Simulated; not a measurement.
# CH₇ClOSi₂: two torsions

Aim: map the energy of CH7ClOSi2, SMILES O[SiH2]C[SiH2]Cl over two coordinates, and find its wells, ridges and stiffness.

Computed with an electronic-structure code. Level: RHF/def2-SVP.

### Step 1. Starting geometry

SMILES `O[SiH2]C[SiH2]Cl`, 12 atoms, charge 0, spin multiplicity 1.

Atoms are counted from 1 here; the program's logs count them from 0.

Bond lengths: O1–Si2 1.691 Å, O1–H6 0.973 Å, Si2–C3 1.892 Å, Si2–H7 1.509 Å, Si2–H8 1.498 Å, C3–Si4 1.883 Å, C3–H9 1.112 Å, C3–H10 1.111 Å, Si4–Cl5 2.093 Å, Si4–H11 1.500 Å, Si4–H12 1.501 Å. Angles: Si2–O1–H6 115.7°, O1–Si2–C3 109.9°, O1–Si2–H7 111.7°, O1–Si2–H8 104.7°, C3–Si2–H7 110.2°, C3–Si2–H8 110.0°, H7–Si2–H8 110.1°, Si2–C3–Si4 111.8°, Si2–C3–H9 109.3°, Si2–C3–H10 111.1°, Si4–C3–H9 108.9°, Si4–C3–H10 108.6°, H9–C3–H10 107.0°, C3–Si4–Cl5 109.6°, C3–Si4–H11 111.1°, C3–Si4–H12 111.0°, Cl5–Si4–H11 107.6°, Cl5–Si4–H12 107.0° and more.

Coordinates:

```csv
atom,x (Å),y (Å),z (Å)
O1,-0.4646,1.5466,1.3657
Si2,0.9524,0.7290,0.9392
C3,0.6418,-0.3485,-0.5853
Si4,-1.1475,-0.9288,-0.6777
Cl5,-1.3430,-2.3643,-2.1885
H6,-0.7312,2.2677,0.7691
H7,2.0913,1.6841,0.6800
H8,1.2645,-0.1340,2.1229
H9,1.3070,-1.2387,-0.5477
H10,0.8855,0.2010,-1.5198
H11,-1.5750,-1.5660,0.6108
H12,-2.0633,0.2067,-1.0295
```

This geometry comes from a loose relaxation at PBE in a small basis, which is not shown.

### Step 2. Relaxing the molecule

input.yaml reads:

```yaml
crystal:
  periodic: [false, false, false]
  atoms:
    - { symbol: O, position_ang: [-0.464628, 1.546637, 1.365687] }
    - { symbol: Si, position_ang: [0.952394, 0.728992, 0.939213] }
    - { symbol: C, position_ang: [0.641805, -0.348499, -0.58526] }
    - { symbol: Si, position_ang: [-1.14753, -0.928806, -0.677718] }
    - { symbol: Cl, position_ang: [-1.343004, -2.364303, -2.18847] }
    - { symbol: H, position_ang: [-0.731161, 2.267693, 0.76906] }
    - { symbol: H, position_ang: [2.091327, 1.684094, 0.679986] }
    - { symbol: H, position_ang: [1.264451, -0.13404, 2.122944] }
    - { symbol: H, position_ang: [1.306997, -1.238693, -0.547722] }
    - { symbol: H, position_ang: [0.885457, 0.200951, -1.519823] }
    - { symbol: H, position_ang: [-1.574961, -1.566023, 0.610828] }
    - { symbol: H, position_ang: [-2.063347, 0.206698, -1.029525] }
basis:
  gaussian: { orbitals: def2-SVP }
hamiltonian:
  xc: hf
output:
  forces: true
relax:
  f_tol: 0.003
  max_steps: 120
```

Launch:

```sh
$ dft run input.yaml --threads 1 --pin off --max-ram 2560MiB --backend cpu --events-out ev --progress --plain --runs-dir out
```

Log:

```text
Warning: RAYON_NUM_THREADS=1 ignored (pool sized by the plan → 1); use --threads N
The last accepted step is kept in <dir> (removed where the run ends without a failure and the disk answers)
Engine: dft, aarch64-unknown-linux-gnu
Functional definition: HF
  exchange = exact_x
  correlation = 0
1206 factors; integrals over basis functions are off by at most 3.4e-4 eV
mean field evaluation 1: about -31394.7598 eV, gradient 3.7e1 eV
mean field evaluation 2: about -31394.7853 eV, gradient 3.7e1 eV
mean field evaluation 4: about -31398.1034 eV, gradient 3.5e0 eV
mean field evaluation 8: about -31398.1479 eV, gradient 1.6e-4 eV
mean field -31398.14794349 eV, -1153.8606544942 hartree, gradient 2.1e-5 eV, S^2 0.000000; 0 other end points of the search recorded, 0 dependent functions left out
the calculation of the forces begins
reference -31398.14794349 eV, -1153.8606544942 hartree; 33, 33 occupied and 84, 84 virtual orbitals, 1206 factors
relax step   1: F+E_penalty+E_count = -31398.14794349 eV  Δ(F+E_penalty+E_count) = +0.000e0 eV  max|allowed force component| = 1.417e0 eV/Å  Δτ_max = 0.0000 Å  (33 SCF iters, accepted)
these checks for a lower state are left out or cut short: starts, cluster_reference, orbital_swaps, neighbouring_geometries, increment
1206 factors; integrals over basis functions are off by at most 3.2e-4 eV
mean field evaluation 16: about -31398.2269 eV, gradient 1.2e-3 eV
mean field -31398.22694627 eV, -1153.8635577927 hartree, gradient 1.5e-5 eV, S^2 0.000000; 0 other end points of the search recorded, 0 dependent functions left out
the calculation of the forces begins
reference -31398.22694627 eV, -1153.8635577927 hartree; 33, 33 occupied and 84, 84 virtual orbitals, 1206 factors
relax step   2: F+E_penalty+E_count = -31398.22694627 eV  Δ(F+E_penalty+E_count) = -7.900e-2 eV  max|allowed force component| = 4.600e-1 eV/Å  Δτ_max = 0.0822 Å  (32 SCF iters, accepted)
these checks for a lower state are left out or cut short: starts, cluster_reference, orbital_swaps, neighbouring_geometries, increment
1206 factors; integrals over basis functions are off by at most 3.2e-4 eV
mean field -31398.23875483 eV, -1153.8639917495 hartree, gradient 1.5e-5 eV, S^2 0.000000; 0 other end points of the search recorded, 0 dependent functions left out
the calculation of the forces begins
reference -31398.23875483 eV, -1153.8639917495 hartree; 33, 33 occupied and 84, 84 virtual orbitals, 1206 factors
relax step   3: F+E_penalty+E_count = -31398.23875483 eV  Δ(F+E_penalty+E_count) = -1.181e-2 eV  max|allowed force component| = 2.545e-1 eV/Å  Δτ_max = 0.0477 Å  (33 SCF iters, accepted)
these checks for a lower state are left out or cut short: starts, cluster_reference, orbital_swaps, neighbouring_geometries, increment
1206 factors; integrals over basis functions are off by at most 3.1e-4 eV
mean field evaluation 32: about -31398.2431 eV, gradient 1.5e-5 eV
mean field -31398.24314931 eV, -1153.8641532434 hartree, gradient 1.5e-5 eV, S^2 0.000000; 0 other end points of the search recorded, 0 dependent functions left out
the calculation of the forces begins
reference -31398.24314931 eV, -1153.8641532434 hartree; 33, 33 occupied and 84, 84 virtual orbitals, 1206 factors
relax step   4: F+E_penalty+E_count = -31398.24314931 eV  Δ(F+E_penalty+E_count) = -4.394e-3 eV  max|allowed force component| = 9.009e-2 eV/Å  Δτ_max = 0.0416 Å  (34 SCF iters, accepted)
these checks for a lower state are left out or cut short: starts, cluster_reference, orbital_swaps, neighbouring_geometries, increment
1206 factors; integrals over basis functions are off by at most 3.0e-4 eV
mean field -31398.24355796 eV, -1153.8641682613 hartree, gradient 1.5e-5 eV, S^2 0.000000; 0 other end points of the search recorded, 0 dependent functions left out
the calculation of the forces begins
reference -31398.24355796 eV, -1153.8641682613 hartree; 33, 33 occupied and 84, 84 virtual orbitals, 1206 factors
relax step   5: F+E_penalty+E_count = -31398.24355796 eV  Δ(F+E_penalty+E_count) = -4.087e-4 eV  max|allowed force component| = 2.243e-1 eV/Å  Δτ_max = 0.0524 Å  (33 SCF iters, accepted)
these checks for a lower state are left out or cut short: starts, cluster_reference, orbital_swaps, neighbouring_geometries, increment
1206 factors; integrals over basis functions are off by at most 3.1e-4 eV
mean field -31398.24705556 eV, -1153.8642967954 hartree, gradient 1.5e-5 eV, S^2 0.000000; 0 other end points of the search recorded, 0 dependent functions left out
the calculation of the forces begins
reference -31398.24705556 eV, -1153.8642967954 hartree; 33, 33 occupied and 84, 84 virtual orbitals, 1206 factors
relax step   6: F+E_penalty+E_count = -31398.24705556 eV  Δ(F+E_penalty+E_count) = -3.498e-3 eV  max|allowed force component| = 8.057e-2 eV/Å  Δτ_max = 0.0410 Å  (33 SCF iters, accepted)
these checks for a lower state are left out or cut short: starts, cluster_reference, orbital_swaps, neighbouring_geometries, increment
1206 factors; integrals over basis functions are off by at most 3.0e-4 eV
mean field -31398.24780375 eV, -1153.8643242909 hartree, gradient 1.5e-5 eV, S^2 0.000000; 0 other end points of the search recorded, 0 dependent functions left out
the calculation of the forces begins
reference -31398.24780375 eV, -1153.8643242909 hartree; 33, 33 occupied and 84, 84 virtual orbitals, 1206 factors
relax step   7: F+E_penalty+E_count = -31398.24780375 eV  Δ(F+E_penalty+E_count) = -7.482e-4 eV  max|allowed force component| = 3.113e-2 eV/Å  Δτ_max = 0.0486 Å  (32 SCF iters, accepted)
these checks for a lower state are left out or cut short: starts, cluster_reference, orbital_swaps, neighbouring_geometries, increment
1206 factors; integrals over basis functions are off by at most 3.0e-4 eV
mean field -31398.24807001 eV, -1153.8643340759 hartree, gradient 1.1e-5 eV, S^2 0.000000; 0 other end points of the search recorded, 0 dependent functions left out
the calculation of the forces begins
reference -31398.24807001 eV, -1153.8643340759 hartree; 33, 33 occupied and 84, 84 virtual orbitals, 1206 factors
relax step   8: F+E_penalty+E_count = -31398.24807001 eV  Δ(F+E_penalty+E_count) = -2.663e-4 eV  max|allowed force component| = 9.123e-3 eV/Å  Δτ_max = 0.0154 Å  (26 SCF iters, accepted)
these checks for a lower state are left out or cut short: starts, cluster_reference, orbital_swaps, neighbouring_geometries, increment
1206 factors; integrals over basis functions are off by at most 3.0e-4 eV
mean field evaluation 64: about -31398.2482 eV, gradient 1.3e-3 eV
mean field -31398.24822822 eV, -1153.8643398901 hartree, gradient 1.5e-5 eV, S^2 0.000000; 0 other end points of the search recorded, 0 dependent functions left out
the calculation of the forces begins
reference -31398.24822822 eV, -1153.8643398901 hartree; 33, 33 occupied and 84, 84 virtual orbitals, 1206 factors
relax step   9: F+E_penalty+E_count = -31398.24822822 eV  Δ(F+E_penalty+E_count) = -1.582e-4 eV  max|allowed force component| = 3.390e-2 eV/Å  Δτ_max = 0.0363 Å  (33 SCF iters, accepted)
these checks for a lower state are left out or cut short: starts, cluster_reference, orbital_swaps, neighbouring_geometries, increment
1206 factors; integrals over basis functions are off by at most 3.0e-4 eV
mean field -31398.24827782 eV, -1153.8643417129 hartree, gradient 1.5e-5 eV, S^2 0.000000; 0 other end points of the search recorded, 0 dependent functions left out
the calculation of the forces begins
reference -31398.24827782 eV, -1153.8643417129 hartree; 33, 33 occupied and 84, 84 virtual orbitals, 1206 factors
relax step  10: F+E_penalty+E_count = -31398.24827782 eV  Δ(F+E_penalty+E_count) = -4.960e-5 eV  max|allowed force component| = 5.425e-2 eV/Å  Δτ_max = 0.0189 Å  (33 SCF iters, accepted)
these checks for a lower state are left out or cut short: starts, cluster_reference, orbital_swaps, neighbouring_geometries, increment
1206 factors; integrals over basis functions are off by at most 3.0e-4 eV
mean field -31398.24840427 eV, -1153.8643463597 hartree, gradient 1.2e-5 eV, S^2 0.000000; 0 other end points of the search recorded, 0 dependent functions left out
the calculation of the forces begins
reference -31398.24840427 eV, -1153.8643463597 hartree; 33, 33 occupied and 84, 84 virtual orbitals, 1206 factors
relax step  11: F+E_penalty+E_count = -31398.24840427 eV  Δ(F+E_penalty+E_count) = -1.264e-4 eV  max|allowed force component| = 2.286e-2 eV/Å  Δτ_max = 0.0063 Å  (24 SCF iters, accepted)
these checks for a lower state are left out or cut short: starts, cluster_reference, orbital_swaps, neighbouring_geometries, increment
1206 factors; integrals over basis functions are off by at most 3.0e-4 eV
mean field -31398.24842501 eV, -1153.8643471220 hartree, gradient 2.0e-5 eV, S^2 0.000000; 0 other end points of the search recorded, 0 dependent functions left out
the calculation of the forces begins
reference -31398.24842501 eV, -1153.8643471220 hartree; 33, 33 occupied and 84, 84 virtual orbitals, 1206 factors
relax step  12: F+E_penalty+E_count = -31398.24842501 eV  Δ(F+E_penalty+E_count) = -2.074e-5 eV  max|allowed force component| = 1.597e-2 eV/Å  Δτ_max = 0.0083 Å  (25 SCF iters, accepted)
these checks for a lower state are left out or cut short: starts, cluster_reference, orbital_swaps, neighbouring_geometries, increment
1206 factors; integrals over basis functions are off by at most 3.0e-4 eV
mean field -31398.24845231 eV, -1153.8643481253 hartree, gradient 1.0e-5 eV, S^2 0.000000; 0 other end points of the search recorded, 0 dependent functions left out
the calculation of the forces begins
reference -31398.24845231 eV, -1153.8643481253 hartree; 33, 33 occupied and 84, 84 virtual orbitals, 1206 factors
relax step  13: F+E_penalty+E_count = -31398.24845231 eV  Δ(F+E_penalty+E_count) = -2.730e-5 eV  max|allowed force component| = 4.220e-3 eV/Å  Δτ_max = 0.0067 Å  (25 SCF iters, accepted)
these checks for a lower state are left out or cut short: starts, cluster_reference, orbital_swaps, neighbouring_geometries, increment
1206 factors; integrals over basis functions are off by at most 3.0e-4 eV
mean field evaluation 96: about -31398.2485 eV, gradient 1.7e-5 eV
mean field -31398.24846673 eV, -1153.8643486551 hartree, gradient 1.7e-5 eV, S^2 0.000000; 0 other end points of the search recorded, 0 dependent functions left out
the calculation of the forces begins
reference -31398.24846673 eV, -1153.8643486551 hartree; 33, 33 occupied and 84, 84 virtual orbitals, 1206 factors
relax step  14: F+E_penalty+E_count = -31398.24846673 eV  Δ(F+E_penalty+E_count) = -1.442e-5 eV  max|allowed force component| = 3.432e-3 eV/Å  Δτ_max = 0.0091 Å  (24 SCF iters, accepted)
these checks for a lower state are left out or cut short: starts, cluster_reference, orbital_swaps, neighbouring_geometries, increment
1206 factors; integrals over basis functions are off by at most 3.1e-4 eV
mean field -31398.24846967 eV, -1153.8643487631 hartree, gradient 1.2e-5 eV, S^2 0.000000; 0 other end points of the search recorded, 0 dependent functions left out
the calculation of the forces begins
reference -31398.24846967 eV, -1153.8643487631 hartree; 33, 33 occupied and 84, 84 virtual orbitals, 1206 factors
relax step  15: F+E_penalty+E_count = -31398.24846967 eV  Δ(F+E_penalty+E_count) = -2.938e-6 eV  max|allowed force component| = 2.719e-3 eV/Å  Δτ_max = 0.0038 Å  (25 SCF iters, accepted)
1206 factors; integrals over basis functions are off by at most 3.1e-4 eV
mean field -31398.24846967 eV, -1153.8643487631 hartree, gradient 1.2e-5 eV, S^2 0.000000; 1 other end points of the search recorded, 0 dependent functions left out
the calculation of the forces begins
reference -31398.24846967 eV, -1153.8643487631 hartree; 33, 33 occupied and 84, 84 virtual orbitals, 1206 factors
Total energy: -31398.24846967 eV, -1153.8643487631 hartree
Atom 0 at    -0.375939     1.683134     1.320273 Å, force     0.002715    -0.000741    -0.000487 eV/Å
Atom 1 at     0.931712     0.737438     0.948314 Å, force     0.000905    -0.001027     0.001039 eV/Å
Atom 2 at     0.571930    -0.325996    -0.565675 Å, force    -0.000849     0.002719    -0.001815 eV/Å
Atom 3 at    -1.168039    -1.011666    -0.694249 Å, force    -0.000062    -0.002163    -0.001844 eV/Å
Atom 4 at    -1.242325    -2.417335    -2.233923 Å, force     0.000384    -0.000746    -0.001086 eV/Å
Atom 5 at    -0.526538     2.506984     0.885894 Å, force    -0.002203     0.001461     0.000395 eV/Å
Atom 6 at     2.121794     1.584335     0.693958 Å, force    -0.000682    -0.000672    -0.000100 eV/Å
Atom 7 at     1.171338    -0.127973     2.118473 Å, force    -0.000583     0.000514    -0.000620 eV/Å
Atom 8 at     1.276109    -1.165266    -0.569977 Å, force     0.000194     0.000002     0.000912 eV/Å
Atom 9 at     0.771992     0.248908    -1.476273 Å, force    -0.000314    -0.001683     0.001523 eV/Å
Atom 10 at    -1.574875    -1.702263     0.543576 Å, force     0.000158     0.001982     0.000320 eV/Å
Atom 11 at    -2.139360     0.044403    -1.031191 Å, force     0.000336     0.000354     0.001761 eV/Å
Dipole moment:     0.250140     0.469358     0.009883 e Å
```

Wall time 58 s (1 thread of Arm Neoverse V1, shared host); peak memory 0.26 GiB.

Step by step:

```csv
step,energy from step 1 (eV),largest force component (eV/Å)
1,0.0000,1.4169
2,-0.0790,0.4600
3,-0.0908,0.2545
4,-0.0952,0.0901
5,-0.0956,0.2243
6,-0.0991,0.0806
7,-0.0999,0.0311
8,-0.1001,0.0091
9,-0.1003,0.0339
10,-0.1003,0.0542
11,-0.1005,0.0229
12,-0.1005,0.0160
13,-0.1005,0.0042
14,-0.1005,0.0034
15,-0.1005,0.0027
```

Distances of close pairs at the start and the end, largest changes first:

```csv
bond,before (Å),after (Å),change (Å)
O1–Si2,1.691,1.656,-0.035
O1–H6,0.973,0.943,-0.030
Si4–H12,1.501,1.474,-0.027
Si2–H7,1.509,1.483,-0.026
Si4–H11,1.500,1.475,-0.025
Si2–H8,1.498,1.475,-0.023
C3–H9,1.112,1.096,-0.016
C3–H10,1.111,1.095,-0.016
```

### Step 3. Plan of the scan

First coordinate, dihedral O1–Si2–C3–Si4: 12 values from −180 to 150 °, periodic. Second coordinate, dihedral H6–O1–Si2–C3: 12 values from −180 to 150 °, periodic.

Nothing else is relaxed (all other coordinates rigid). Energies count from the relaxed molecule at the same level. Points are written as (first, second).

Of the runs on the grid, 3 are shown in the steps below; the others differ only in the two coordinates.

### Step 4. Point (30°, −30°)

input.yaml reads:

```yaml
crystal:
  periodic: [false, false, false]
  atoms:
    - { symbol: O, position_ang: [-0.375939, 1.683134, 1.320273] }
    - { symbol: Si, position_ang: [0.931712, 0.737438, 0.948314] }
    - { symbol: C, position_ang: [1.432025, 0.976341, -0.853104] }
    - { symbol: Si, position_ang: [1.081935, 2.665576, -1.58665] }
    - { symbol: Cl, position_ang: [1.389148, 2.597974, -3.648948] }
    - { symbol: H, position_ang: [-0.526538, 2.506984, 0.885894] }
    - { symbol: H, position_ang: [2.073784, 1.069771, 1.833443] }
    - { symbol: H, position_ang: [0.51575, -0.660569, 1.167815] }
    - { symbol: H, position_ang: [0.912984, 0.222794, -1.455618] }
    - { symbol: H, position_ang: [2.503188, 0.778403, -0.967822] }
    - { symbol: H, position_ang: [-0.318159, 3.074707, -1.369858] }
    - { symbol: H, position_ang: [1.999837, 3.686282, -1.050095] }
basis:
  gaussian: { orbitals: def2-SVP }
hamiltonian:
  xc: hf
output:
  forces: true
```

Launch:

```sh
$ dft run input.yaml --threads 1 --pin off --max-ram 2560MiB --backend cpu --events-out ev --progress --plain --runs-dir out
```

Log:

```text
Warning: RAYON_NUM_THREADS=1 ignored (pool sized by the plan → 1); use --threads N
[... 4 set-up lines as earlier in the session ...]
1127 factors; integrals over basis functions are off by at most 1.3e-3 eV
mean field evaluation 1: about -31394.7004 eV, gradient 3.8e1 eV
mean field evaluation 2: about -31394.7023 eV, gradient 3.8e1 eV
mean field evaluation 4: about -31398.0814 eV, gradient 3.4e0 eV
mean field evaluation 8: about -31398.1212 eV, gradient 1.5e-4 eV
mean field -31398.12122680 eV, -1153.8596726740 hartree, gradient 1.7e-5 eV, S^2 0.000000; 0 other end points of the search recorded, 0 dependent functions left out
the calculation of the forces begins
reference -31398.12122680 eV, -1153.8596726740 hartree; 33, 33 occupied and 84, 84 virtual orbitals, 1127 factors
Total energy: -31398.12122680 eV, -1153.8596726740 hartree
Atom 0 at    -0.375939     1.683134     1.320273 Å, force     0.031242     0.008842    -0.074334 eV/Å
Atom 1 at     0.931712     0.737438     0.948314 Å, force    -0.083449    -0.082606     0.165564 eV/Å
Atom 2 at     1.432025     0.976341    -0.853104 Å, force     0.009011     0.128669    -0.083981 eV/Å
Atom 3 at     1.081935     2.665576    -1.586650 Å, force     0.242932    -0.231802    -0.417196 eV/Å
Atom 4 at     1.389148     2.597974    -3.648948 Å, force    -0.039939     0.041681     0.089732 eV/Å
Atom 5 at    -0.526538     2.506984     0.885894 Å, force    -0.079563    -0.014900     0.156870 eV/Å
Atom 6 at     2.073784     1.069771     1.833443 Å, force    -0.021259    -0.008754    -0.042818 eV/Å
Atom 7 at     0.515750    -0.660569     1.167815 Å, force     0.068191    -0.008186     0.073814 eV/Å
Atom 8 at     0.912984     0.222794    -1.455618 Å, force    -0.041709     0.093758    -0.010629 eV/Å
Atom 9 at     2.503188     0.778403    -0.967822 Å, force    -0.018249    -0.012719     0.025635 eV/Å
Atom 10 at    -0.318159     3.074707    -1.369858 Å, force    -0.016347     0.046239     0.022417 eV/Å
Atom 11 at     1.999837     3.686282    -1.050095 Å, force    -0.050861     0.039777     0.094926 eV/Å
Dipole moment:     0.115771     0.042306     0.090597 e Å
```

It took 2.9 s on 1 thread of Arm Neoverse V1, shared host; peak memory 0.23 GiB.

Energy on the map's scale: 2.93 kcal/mol.

(Part 1 of 2 ends here.)
